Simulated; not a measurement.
# HfTeSe: what a guessed cell relaxes into, part 2 of 4

Aim: relax a trial structure of HfTeSe and see where it ends.

DFT PBE, scalar-relativistic, plane waves, PAW. Earlier steps stand in the parts before.

## (3) Rough relaxation on the coarse mesh

File input.yaml:

```yaml
crystal:
  lattice:
    - [4.00585001, 0.0, 0.0]
    - [0.0, 4.00585001, 0.0]
    - [0.0, 0.0, 8.94531238]
  atoms:
    - { symbol: Hf, position: [0.0, 0.5, 0.26800001] }
    - { symbol: Hf, position: [0.5, 0.0, 0.73199999] }
    - { symbol: Te, position: [0.0, 0.5, 0.61799997] }
    - { symbol: Te, position: [0.5, 0.0, 0.38200003] }
    - { symbol: Se, position: [0.0, 0.0, 0.0] }
    - { symbol: Se, position: [0.5, 0.5, 0.0] }
basis:
  ecutwfc: 420
kpoints:
  mp_grid: { grid: [4, 4, 2] }
hamiltonian:
  xc: pbe
scf:
  occupations: { method: gaussian, width: 0.1 }
  lower_state_search: "off"
output:
  forces: true
  stress: true
  eigenvalues: true
relax:
  adjacent_minimum: "off"
  f_tol: 0.04
  max_steps: 70
  cell: { stress_tol: 0.4 }
```

The run is started by

```sh
$ dft run input.yaml --threads 1 --pin off --max-ram 2560MiB --backend cpu --events-out ev --progress --plain --runs-dir out
```

The program printed:

```text
Warning: RAYON_NUM_THREADS=1 ignored (pool sized by the plan → 1); use --threads N
Engine: dft, x86_64-unknown-linux-gnu
Pseudopotentials: kind: paw
Pseudopotential: Hf, paw, valence charge 26, recommended cutoff 420 eV (normal), Hf.paw
Pseudopotential: Te, paw, valence charge 16, recommended cutoff 420 eV (normal), Te.paw
Pseudopotential: Se, paw, valence charge 16, recommended cutoff 420 eV (normal), Se.paw
Functional definition: PBE
  parameter kappa = 0.804
  parameter beta = 0.06672455060314922
  exchange = pbe_x(kappa = kappa, mu = beta*pi^2/3)
  correlation = pbe_c(beta = beta)
Crystal: 6 atoms, lattice volume = 143.544 Å³
Basis set: ecut = 420 eV, 2789 PW (Γ), exchange–correlation on 54×54×120 points (8 copies of the dense FFT grid, shifted against one another)
Bands: 70, of which v1, the nominal top of the filled ones, is band 58 counted from 1 (57 counted from 0)
Symmetry: 16 space group operations
Space group: P4/nmm (ITA 129), of the structure as read, at distance tolerance 5.2e-5 Å
k-points: 12 of 32
Non-local potential: Hf, projectors of the file, l = 0: 3, l = 1: 2, l = 2: 2, l = 3: 3
Non-local potential: Te, projectors of the file, l = 0: 2, l = 1: 2, l = 2: 2, l = 3: 2
Non-local potential: Se, projectors of the file, l = 0: 2, l = 1: 2, l = 2: 3, l = 3: 1
PAW form: soft (Blöchl's): semilocal exchange-correlation on the pseudo side does not see the compensation charge
PAW one-centre angular grid: Hf, 590 points (default); XC on 64 Gauss nodes
PAW one-centre angular grid: Te, 590 points (default); XC on 64 Gauss nodes
PAW one-centre angular grid: Se, 590 points (default); XC on 64 Gauss nodes
Initial density: superposition of atomic densities (neutral atoms: chi_scale 0, normalization atom), corrected by the library's trained network
Initial wavefunctions: pseudopotential atomic-orbital guess
Functional: x = pbe(κ = 0.804, μ = 0.2195149727645171), c = pbe(β = 0.06672455060314922)
SCF iter   1: F=—  HF=-56343.242585 eV  |F-HF|=—  |Δ(HF+E_count)|=         —  Δρ=4.54e-3  dr2=1.10e-1  ethr=1.77e-3  ⟨swp⟩=5.9  Hψ=2824  notcnv=0
preconditioner: auto → Kerker (q_TF=auto, 2.633 Å⁻¹)  [metal: Δε(μ)=0.028 eV  Ē_g=11.569 eV  σ=0.100 eV  W_gap=0.16  n_scr=54 (ndim 8)  ℏωp=24.0 eV  f_vac=0.001  D(μ)=6.53/eV (n_scr^D=56)]
SCF iter   2: F=—  HF=-56343.239377 eV  |F-HF|=—  |Δ(HF+E_count)|=   3.21e-3  Δρ=2.85e-3  dr2=5.32e-2  ethr=9.47e-5  ⟨swp⟩=1.2  Hψ=977  notcnv=0
SCF iter   3: F=—  HF=-56343.236307 eV  |F-HF|=—  |Δ(HF+E_count)|=   3.07e-3  Δρ=5.33e-4  dr2=1.28e-3  ethr=4.59e-5  ⟨swp⟩=2.0  Hψ=853  notcnv=0
SCF iter   4: F=—  HF=-56343.236175 eV  |F-HF|=—  |Δ(HF+E_count)|=   1.32e-4  Δρ=3.32e-4  dr2=4.52e-4  ethr=1.11e-6  ⟨swp⟩=2.0  Hψ=1397  notcnv=0
SCF iter   5: F=—  HF=-56343.236110 eV  |F-HF|=—  |Δ(HF+E_count)|=   6.48e-5  Δρ=1.14e-4  dr2=2.11e-4  ethr=3.89e-7  ⟨swp⟩=2.0  Hψ=1113  notcnv=0
SCF iter   6: F=—  HF=-56343.236095 eV  |F-HF|=—  |Δ(HF+E_count)|=   1.51e-5  Δρ=6.18e-5  dr2=1.25e-5  ethr=1.82e-7  ⟨swp⟩=2.0  Hψ=882  notcnv=0
SCF iter   7: F=—  HF=-56343.236056 eV  |F-HF|=—  |Δ(HF+E_count)|=   3.91e-5  Δρ=4.45e-5  dr2=2.39e-6  ethr=1.08e-8  ⟨swp⟩=2.0  Hψ=1511  notcnv=0  defer=11
SCF iter   8: F=—  HF=-56343.236052 eV  |F-HF|=—  |Δ(HF+E_count)|=   4.03e-6  Δρ=1.15e-5  dr2=3.76e-7  ethr=2.06e-9  ⟨swp⟩=2.2  Hψ=1493  notcnv=0  defer=11
SCF iter   9: F=-56343.236051 eV  HF=-56343.236052 eV  |F-HF|=1.87e-8  |Δ(HF+E_count)|=   6.77e-9  Δρ=3.91e-6  dr2=4.58e-8  ethr=8.62e-11  ⟨swp⟩=8.8  Hψ=3628  notcnv=0
SCF 1 converged in 9 iterations: F = -56343.236051 eV  dr2 = 4.58e-8
relax step   1: F+E_penalty+E_count = -56343.23605150 eV  Δ(F+E_penalty+E_count) = +0.000e0 eV  max|allowed force component| = 1.003e0 eV/Å  Δτ_max = 0.0000 Å  P = -1.831 GPa  Ω = 143.544 Å³  (9 SCF iters, dr2 threshold 1.00e-7 eV, accepted)
Crystal: 6 atoms, lattice volume = 139.236 Å³
Basis set: ecut = 420 eV, 2749 PW (Γ), exchange–correlation on 54×54×120 points (8 copies of the dense FFT grid, shifted against one another)
Initial density: handed on by an earlier stage of this run
Initial wavefunctions: those handed on with the density
iter 1 solved again at ethr=2.09e-3 eV; its pass at ethr=3.10e-3 eV (dr2=2.43e0 eV) is discarded
SCF iter   1: F=—  HF=-56344.543615 eV  |F-HF|=—  |Δ(HF+E_count)|=         —  Δρ=1.86e-2  dr2=2.45e0  ethr=2.09e-3  ⟨swp⟩=1.0  Hψ=3722  notcnv=0
preconditioner: auto → Kerker (q_TF=auto, 2.647 Å⁻¹)  [metal: Δε(μ)=0.034 eV  Ē_g=11.759 eV  σ=0.100 eV  W_gap=0.19  n_scr=38 (ndim 8)  ℏωp=24.4 eV  f_vac=0.000  D(μ)=5.56/eV (n_scr^D=46)]
SCF iter   2: F=—  HF=-56344.334604 eV  |F-HF|=—  |Δ(HF+E_count)|=   2.09e-1  Δρ=1.06e-2  dr2=1.20e0  ethr=2.09e-3  ⟨swp⟩=3.0  Hψ=1087  notcnv=0
SCF iter   3: F=—  HF=-56344.174787 eV  |F-HF|=—  |Δ(HF+E_count)|=   1.60e-1  Δρ=3.90e-3  dr2=1.70e-1  ethr=1.03e-3  ⟨swp⟩=3.3  Hψ=1364  notcnv=0  defer=50
SCF iter   4: F=—  HF=-56344.144432 eV  |F-HF|=—  |Δ(HF+E_count)|=   3.04e-2  Δρ=3.74e-3  dr2=3.60e-2  ethr=1.46e-4  ⟨swp⟩=2.0  Hψ=1566  notcnv=0  defer=56
SCF iter   5: F=—  HF=-56344.132415 eV  |F-HF|=—  |Δ(HF+E_count)|=   1.20e-2  Δρ=1.47e-3  dr2=7.96e-3  ethr=3.10e-5  ⟨swp⟩=2.0  Hψ=1237  notcnv=0  defer=56
SCF iter   6: F=—  HF=-56344.131658 eV  |F-HF|=—  |Δ(HF+E_count)|=   7.57e-4  Δρ=7.84e-4  dr2=1.75e-3  ethr=6.86e-6  ⟨swp⟩=2.5  Hψ=1482  notcnv=0  defer=56
SCF iter   7: F=—  HF=-56344.131660 eV  |F-HF|=—  |Δ(HF+E_count)|=   2.26e-6  Δρ=3.24e-4  dr2=2.87e-4  ethr=1.51e-6  ⟨swp⟩=2.0  Hψ=1484  notcnv=0  defer=56
SCF iter   8: F=—  HF=-56344.131634 eV  |F-HF|=—  |Δ(HF+E_count)|=   2.65e-5  Δρ=1.35e-4  dr2=6.06e-5  ethr=2.48e-7  ⟨swp⟩=2.1  Hψ=1565  notcnv=0  defer=56
SCF iter   9: F=—  HF=-56344.131642 eV  |F-HF|=—  |Δ(HF+E_count)|=   8.10e-6  Δρ=4.57e-5  dr2=5.46e-6  ethr=5.22e-8  ⟨swp⟩=2.0  Hψ=1299  notcnv=0  defer=56
SCF iter  10: F=—  HF=-56344.131642 eV  |F-HF|=—  |Δ(HF+E_count)|=   5.46e-7  Δρ=1.25e-5  dr2=4.17e-7  ethr=5.17e-10  ⟨swp⟩=10.7  Hψ=5066  notcnv=0
SCF iter  11: F=-56344.131642 eV  HF=-56344.131642 eV  |F-HF|=9.37e-8  |Δ(HF+E_count)|=   6.13e-8  Δρ=5.33e-6  dr2=8.08e-8  ethr=3.60e-10  ⟨swp⟩=4.0  Hψ=2978  notcnv=0
SCF 2 converged in 11 iterations: F = -56344.131642 eV  dr2 = 8.08e-8
relax step   2: F+E_penalty+E_count = -56344.13164228 eV  Δ(F+E_penalty+E_count) = -8.956e-1 eV  max|allowed force component| = 1.742e0 eV/Å  Δτ_max = 0.1320 Å  P = +0.062 GPa  Ω = 139.236 Å³  energy of the carried Pulay correction = +6.928e-4 eV  (11 SCF iters, dr2 threshold 6.00e-7 eV, accepted)
Crystal: 6 atoms, lattice volume = 137.872 Å³
Basis set: ecut = 420 eV, 2707 PW (Γ), exchange–correlation on 54×54×120 points (8 copies of the dense FFT grid, shifted against one another)
iter 1 solved again at ethr=2.23e-3 eV; its pass at ethr=3.10e-3 eV (dr2=2.58e0 eV) is discarded
SCF iter   1: F=—  HF=-56345.515041 eV  |F-HF|=—  |Δ(HF+E_count)|=         —  Δρ=2.25e-2  dr2=2.62e0  ethr=2.23e-3  ⟨swp⟩=1.2  Hψ=4031  notcnv=0
preconditioner: auto → Resta (q_TF=auto, 2.651 Å⁻¹)  ε∞=5.2  [insulator: Δε(μ)=0.106 eV  Ē_g=11.959 eV  σ=0.100 eV  W_gap=0.54  n_scr=38 (ndim 8)  ℏωp=24.5 eV  f_vac=0.001  D(μ)=3.19/eV (n_scr^D=16)  ε∞_Penn≈5.2]
SCF iter   2: F=—  HF=-56345.137829 eV  |F-HF|=—  |Δ(HF+E_count)|=   3.77e-1  Δρ=1.02e-2  dr2=6.03e-1  ethr=2.23e-3  ⟨swp⟩=3.2  Hψ=1817  notcnv=0
preconditioner: auto → Kerker (q_TF=auto, 2.651 Å⁻¹)  [metal: Δε(μ)=0.046 eV  Ē_g=11.856 eV  σ=0.100 eV  W_gap=0.25  n_scr=38 (ndim 8)  ℏωp=24.5 eV  f_vac=0.001  D(μ)=4.17/eV (n_scr^D=38)]
SCF iter   3: F=—  HF=-56345.051138 eV  |F-HF|=—  |Δ(HF+E_count)|=   8.67e-2  Δρ=2.90e-3  dr2=2.54e-2  ethr=5.20e-4  ⟨swp⟩=3.0  Hψ=1497  notcnv=0  defer=61
SCF iter   4: F=—  HF=-56345.041998 eV  |F-HF|=—  |Δ(HF+E_count)|=   9.14e-3  Δρ=1.80e-3  dr2=7.87e-3  ethr=2.19e-5  ⟨swp⟩=2.0  Hψ=1477  notcnv=0  defer=61
SCF iter   5: F=—  HF=-56345.039718 eV  |F-HF|=—  |Δ(HF+E_count)|=   2.28e-3  Δρ=6.44e-4  dr2=1.17e-3  ethr=6.79e-6  ⟨swp⟩=2.0  Hψ=1240  notcnv=0  defer=61
SCF iter   6: F=—  HF=-56345.039510 eV  |F-HF|=—  |Δ(HF+E_count)|=   2.08e-4  Δρ=2.41e-4  dr2=1.14e-4  ethr=1.01e-6  ⟨swp⟩=2.0  Hψ=1471  notcnv=0  defer=61
SCF iter   7: F=—  HF=-56345.039485 eV  |F-HF|=—  |Δ(HF+E_count)|=   2.47e-5  Δρ=8.20e-5  dr2=2.81e-5  ethr=9.84e-8  ⟨swp⟩=2.0  Hψ=1471  notcnv=0  defer=61
SCF iter   8: F=—  HF=-56345.039482 eV  |F-HF|=—  |Δ(HF+E_count)|=   2.85e-6  Δρ=3.35e-5  dr2=2.52e-6  ethr=2.42e-8  ⟨swp⟩=2.0  Hψ=1459  notcnv=0  defer=61
SCF iter   9: F=-56345.039483 eV  HF=-56345.039483 eV  |F-HF|=3.21e-8  |Δ(HF+E_count)|=   1.44e-7  Δρ=8.45e-6  dr2=1.32e-7  ethr=5.17e-10  ⟨swp⟩=12.9  Hψ=5300  notcnv=0
SCF 3 converged in 9 iterations: F = -56345.039483 eV  dr2 = 1.32e-7
relax step   3: F+E_penalty+E_count = -56345.03948260 eV  Δ(F+E_penalty+E_count) = -9.078e-1 eV  max|allowed force component| = 4.461e-1 eV/Å  Δτ_max = 0.1950 Å  P = +1.507 GPa  Ω = 137.872 Å³  energy of the carried Pulay correction = +9.167e-4 eV  (9 SCF iters, dr2 threshold 6.00e-7 eV, accepted)
[... 13 lines left out ...]
relax step   4: F+E_penalty+E_count = -56345.49586897 eV  Δ(F+E_penalty+E_count) = -4.564e-1 eV  max|allowed force component| = 4.067e-1 eV/Å  Δτ_max = 0.0511 Å  P = +0.689 GPa  Ω = 141.540 Å³  energy of the carried Pulay correction = +3.197e-4 eV  (8 SCF iters, dr2 threshold 6.00e-7 eV, accepted)
[... 13 lines left out ...]
relax step   5: F+E_penalty+E_count = -56345.53742893 eV  Δ(F+E_penalty+E_count) = -4.156e-2 eV  max|allowed force component| = 5.356e-1 eV/Å  Δτ_max = 0.1079 Å  P = +1.495 GPa  Ω = 143.413 Å³  energy of the carried Pulay correction = +2.082e-5 eV  (8 SCF iters, dr2 threshold 6.00e-7 eV, accepted)
[... 11 lines left out ...]
relax step   6: F+E_penalty+E_count = -56345.61044157 eV  Δ(F+E_penalty+E_count) = -7.301e-2 eV  max|allowed force component| = 9.164e-2 eV/Å  Δτ_max = 0.0435 Å  P = -0.649 GPa  Ω = 145.553 Å³  energy of the carried Pulay correction = -3.160e-4 eV  (6 SCF iters, dr2 threshold 6.00e-7 eV, accepted)
[... 12 lines left out ...]
relax step   7: F+E_penalty+E_count = -56345.61395474 eV  Δ(F+E_penalty+E_count) = -3.513e-3 eV  max|allowed force component| = 6.883e-2 eV/Å  Δτ_max = 0.0179 Å  P = +0.250 GPa  Ω = 143.894 Å³  energy of the carried Pulay correction = -5.532e-5 eV  (7 SCF iters, dr2 threshold 6.00e-7 eV, accepted)
[... 11 lines left out ...]
relax step   8: F+E_penalty+E_count = -56345.61486219 eV  Δ(F+E_penalty+E_count) = -9.075e-4 eV  max|allowed force component| = 1.091e-2 eV/Å  Δτ_max = 0.0083 Å  P = +0.029 GPa  Ω = 144.377 Å³  energy of the carried Pulay correction = -1.316e-4 eV  (6 SCF iters, dr2 threshold 2.96e-7 eV, accepted)
Basis set: ecut = 420 eV, 2857 PW (Γ), exchange–correlation on 60×60×100 points (8 copies of the dense FFT grid, shifted against one another)
Initial wavefunctions: pseudopotential atomic-orbital guess (no wavefunctions were taken with the density)
iter 1 solved again at ethr=6.37e-8 eV; its pass at ethr=3.10e-3 eV (dr2=7.39e-5 eV) is discarded
SCF iter   1: F=—  HF=-56345.613398 eV  |F-HF|=—  |Δ(HF+E_count)|=         —  Δρ=8.17e-4  dr2=2.43e-5  ethr=6.37e-8  ⟨swp⟩=4.0  Hψ=5183  notcnv=0
preconditioner: auto → Resta (q_TF=auto, 2.631 Å⁻¹)  ε∞=5.1  [insulator: Δε(μ)=0.491 eV  Ē_g=11.783 eV  σ=0.100 eV  W_gap=1.00  n_scr=46 (ndim 8)  ℏωp=23.9 eV  f_vac=0.003  D(μ)=0.00/eV (n_scr^D=0)  ε∞_Penn≈5.1]
SCF iter   2: F=—  HF=-56345.616904 eV  |F-HF|=—  |Δ(HF+E_count)|=   3.51e-3  Δρ=4.19e-4  dr2=9.69e-6  ethr=2.09e-8  ⟨swp⟩=2.0  Hψ=1530  notcnv=0
SCF iter   3: F=—  HF=-56345.617912 eV  |F-HF|=—  |Δ(HF+E_count)|=   1.01e-3  Δρ=1.97e-4  dr2=1.78e-6  ethr=8.36e-9  ⟨swp⟩=2.0  Hψ=1180  notcnv=0
SCF iter   4: F=—  HF=-56345.618197 eV  |F-HF|=—  |Δ(HF+E_count)|=   2.85e-4  Δρ=3.75e-6  dr2=1.64e-8  ethr=1.54e-9  ⟨swp⟩=2.0  Hψ=1200  notcnv=0
SCF iter   5: F=—  HF=-56345.618197 eV  |F-HF|=—  |Δ(HF+E_count)|=   1.95e-8  Δρ=2.07e-6  dr2=3.89e-9  ethr=1.41e-11  ⟨swp⟩=2.0  Hψ=1536  notcnv=0
SCF iter   6: F=-56345.618197 eV  HF=-56345.618197 eV  |F-HF|=1.13e-8  |Δ(HF+E_count)|=   4.10e-9  Δρ=1.36e-6  dr2=5.81e-10  ethr=3.31e-12  ⟨swp⟩=5.2  Hψ=3387  notcnv=0
SCF 9 converged in 6 iterations: F = -56345.618197 eV  dr2 = 5.81e-10
relax step   9: F+E_penalty+E_count = -56345.61819696 eV  Δ(F+E_penalty+E_count) = -3.335e-3 eV  max|allowed force component| = 9.730e-3 eV/Å  Δτ_max = 0.0000 Å  P = +0.074 GPa  Ω = 144.377 Å³  stress off target by 9.91e-2 GPa  SCF on the basis re-selected at this cell (its energy is not comparable with the rows above)  (6 SCF iters)
basis re-selected at this cell: Δ(F+E_penalty+E_count) = -3.335e-3 eV, ΔP = +0.045 GPa vs the last step (what re-selecting the basis moved, of the pressure what is left beyond the Pulay correction that the steps carried, after the strain that the cell walked since its last selection, with what the two solves' SCF thresholds leave and, on support functions, any second-order correction that the steps lacked; it is no measure of the basis error at this ecutwfc). The dense FFT grid was sized anew with the basis: this SCF ran on 30×30×50 points, the steps before it on 27×27×60, so part of this shift can come from that change (see relax.cell in the input reference). This SCF's stress stands 9.91e-2 GPa from its target on what of the cell is left free (relax.cell.stress_tol is 4.00e-1 GPa) and its largest allowed force component is 9.73e-3 eV/Å (relax.f_tol is 4.00e-2 eV/Å): within both
SCF converged after 6 iterations
Free energy (F): -56345.618197 eV
Harris-Foulkes:  -56345.618197 eV  (|F-HF|=1.13e-8)
Internal energy: -56345.618180 eV  (E = F + TS)
E sigma→0 (E₀):  -56345.618188 eV
Entropy (-TS):   -0.000017 eV (-0.003 meV/atom)
Fermi energy:    14.124975 eV
--- Per-component energies (eV) ---
  E_band       = -1245.140665
  E_kinetic    = 1441.637116
  E_local      = -18960.269098  (includes V_loc(G=0)·N_el)
  E_nonlocal   = -4302.192726
  E_hartree    = 9489.348246
  E_xc         = -1056.914010
  E_vxc        = -937.336628  (∫ρ·V_xc dr)
  E_paw        = -26998.115966  (= ΣΔE_a)
  E_vpaw       = 2534.325724  (= ΣTr[D̂ρ^β])
  E_aug_tail   = -0.001602  (compensation charges beyond the density's cutoff)
  E_ewald      = -15959.110139
  E_smearing   = -0.000017  (= −TS)
  E_closure    = 0.000000  (closes the sum)
  Σ components = -56345.618197   (vs F -56345.618197, Δ=0.00e0)
--- Forces (eV/Å), atoms counted from 1 ---
  atom   1  Hf     0.00000000     0.00000000     0.00972986
  atom   2  Hf     0.00000000     0.00000000    -0.00972986
  atom   3  Te    -0.00000000     0.00000000    -0.00557662
  atom   4  Te    -0.00000000     0.00000000     0.00557662
  atom   5  Se     0.00000000     0.00000000     0.00000000
  atom   6  Se     0.00000000     0.00000000     0.00000000
  max |Σ_I F_I| component: 1.73e-18 eV/Å
--- Stress (GPa, compression-positive) ---
        0.099083       0.000000       0.000000
        0.000000       0.099083       0.000000
        0.000000       0.000000       0.024262
  P = ⅓ Tr σ = 0.0741 GPa (0.741 kbar)
--- Band table (eV; the first three rows and the last of 12) ---
  k-point 0: bands = ["-49.2201", "-49.2199", "-33.8242", "-33.8236", "-33.8236", "-33.8215", "-33.8215", "-33.8196", "-33.8179", "-33.8163", "-33.8118", "-33.8050", "-22.6940", "-22.6893", "-22.6880", "-22.6880", "-22.6846", "-22.6814", "-22.6814", "-22.6798", "-22.6748", "-22.6741", "-17.8530", "-17.8530", "-17.8468", "-17.8468", "-17.8007", "-17.7774", "-0.8496", "0.7333", "0.7894", "0.7894", "0.7909", "0.7909", "0.8062", "0.8084", "0.8084", "0.8093", "0.8147", "0.8147", "0.8175", "0.8175", "0.8227", "1.8818", "2.1690", "3.3860", "8.5028", "8.6723", "8.6723", "10.1230", "10.7367", "10.9870", "10.9870", "12.5430", "12.5430", "12.7737", "13.7342", "13.7342", "14.3574", "14.4170", "14.6209", "15.0611", "15.1877", "16.5568", "16.5568", "17.3856", "17.7423", "18.2729", "18.4328", "18.4328"]
  k-point 1: bands = ["-49.2201", "-49.2199", "-33.8242", "-33.8236", "-33.8236", "-33.8215", "-33.8215", "-33.8196", "-33.8179", "-33.8163", "-33.8118", "-33.8050", "-22.6940", "-22.6893", "-22.6879", "-22.6879", "-22.6846", "-22.6814", "-22.6814", "-22.6797", "-22.6748", "-22.6740", "-17.8522", "-17.8522", "-17.8475", "-17.8475", "-17.7966", "-17.7814", "-0.7872", "0.7334", "0.7896", "0.7896", "0.7908", "0.7908", "0.8064", "0.8082", "0.8091", "0.8110", "0.8151", "0.8151", "0.8164", "0.8171", "0.8171", "1.8005", "1.8825", "3.8207", "8.2189", "8.6593", "8.6593", "10.0729", "10.8515", "10.8515", "11.2886", "11.8360", "13.2006", "13.2006", "13.4507", "13.4507", "14.4964", "14.8070", "14.8753", "14.9509", "16.1537", "16.5280", "16.5280", "17.0053", "17.2319", "17.2319", "17.7571", "17.7897"]
  k-point 2: bands = ["-49.2200", "-49.2199", "-33.8235", "-33.8233", "-33.8232", "-33.8218", "-33.8217", "-33.8203", "-33.8160", "-33.8156", "-33.8124", "-33.8069", "-22.6934", "-22.6901", "-22.6881", "-22.6869", "-22.6869", "-22.6823", "-22.6788", "-22.6785", "-22.6751", "-22.6747", "-17.8606", "-17.8567", "-17.8513", "-17.8469", "-17.7955", "-17.7795", "-0.5125", "0.7144", "0.7883", "0.7906", "0.7907", "0.7917", "0.8060", "0.8074", "0.8099", "0.8099", "0.8144", "0.8153", "0.8166", "0.8172", "0.8248", "1.4508", "2.4136", "3.3784", "8.0331", "9.0109", "9.0850", "9.6500", "10.8963", "11.1667", "11.3747", "11.4083", "12.0309", "12.5007", "12.5520", "12.9253", "14.9209", "15.1018", "15.3812", "15.3918", "15.5931", "16.8368", "17.0336", "17.0759", "17.6765", "17.9250", "18.7147", "18.8196"]
  k-point 11: bands = ["-49.2197", "-49.2197", "-33.8236", "-33.8236", "-33.8230", "-33.8230", "-33.8212", "-33.8212", "-33.8140", "-33.8140", "-33.8103", "-33.8103", "-22.6911", "-22.6911", "-22.6889", "-22.6889", "-22.6810", "-22.6810", "-22.6799", "-22.6799", "-22.6757", "-22.6757", "-17.8702", "-17.8702", "-17.8600", "-17.8600", "-17.7837", "-17.7837", "0.5571", "0.5571", "0.7903", "0.7903", "0.8030", "0.8030", "0.8051", "0.8051", "0.8110", "0.8110", "0.8136", "0.8136", "0.8160", "0.8160", "0.8937", "0.8937", "3.1295", "3.1295", "7.2972", "7.2972", "8.9075", "8.9075", "10.6831", "10.6831", "11.7614", "11.7614", "12.0456", "12.0456", "13.4154", "13.4154", "14.6038", "14.6038", "15.7568", "15.7568", "16.6855", "16.6855", "17.5100", "17.5100", "17.5605", "17.5605", "18.1284", "18.1284"]
--- Relaxed structure (8 steps of the walk, 8 accepted, 1 SCFs on fresh bases) ---
  F+E_penalty+E_count = -56345.61819696 eV   max|allowed force component| = 9.730e-3 eV/Å   (the final SCF, on the basis selected at the relaxed cell)
  cell:  # Å, volume = 144.3768 Å³
    - [4.4014154626054784, -7.735698119216155e-34, 0.0]
    - [-7.735698119216155e-34, 4.4014154626054784, 0.0]
    - [0.0, 0.0, 7.452681154675549]
  atoms:
    - { symbol: Hf, position: [-6.466732597539524e-35, 0.5000000000000001, 0.2205543290539373] }
    - { symbol: Hf, position: [0.5000000000000001, -1.0016236356305163e-35, 0.7794456709460631] }
    - { symbol: Te, position: [8.782987254935094e-35, 0.5000000000000001, 0.6244621527871598] }
    - { symbol: Te, position: [0.5000000000000001, 5.965920779724265e-35, 0.3755378472128405] }
    - { symbol: Se, position: [-3.443081247479902e-36, 4.820313746471862e-36, -5.171344579999439e-19] }
    - { symbol: Se, position: [0.5000000000000001, 0.5000000000000001, -5.171344579999434e-19] }
```

It took 3.6 min on 1 thread of Intel Xeon at 2.50GHz (Skylake/Cascade Lake), shared host; peak memory 0.5 GiB.

Step by step:

| step | energy from step 1 (eV/cell) | largest force component (eV/Å) | pressure (GPa) | volume (Å³) |
| --- | --- | --- | --- | --- |
| 1 | 0.0000 | 1.0026 | -1.83 | 143.54 |
| 2 | -0.8956 | 1.7419 | 0.06 | 139.24 |
| 3 | -1.8034 | 0.4461 | 1.51 | 137.87 |
| 4 | -2.2598 | 0.4067 | 0.69 | 141.54 |
| 5 | -2.3014 | 0.5356 | 1.49 | 143.41 |
| 6 | -2.3744 | 0.0916 | -0.65 | 145.55 |
| 7 | -2.3779 | 0.0688 | 0.25 | 143.89 |
| 8 | -2.3788 | 0.0109 | 0.03 | 144.38 |
| 9 | -2.3821 | 0.0097 | 0.07 | 144.38 |

Step 1 is the start. Step 9 repeats the geometry before it on a plane-wave basis chosen anew for that cell, so its energy need not be comparable with the rows above.

|  | before | after | change |
| --- | --- | --- | --- |
| a (Å) | 4.006 | 4.401 | +9.9 % |
| b (Å) | 4.006 | 4.401 | +9.9 % |
| c (Å) | 8.945 | 7.453 | -16.7 % |
| volume (Å³/atom) | 23.92 | 24.06 | +0.6 % |
| shortest distance (Å) | 2.833 | 2.747 | -3.0 % |
| space group (0.01 Å) | P4/nmm | P4/nmm | same |

Forces and stress were held to the start's 16 operations: a distortion of lower symmetry was not tested.

(Part 2 of 4 ends here.)
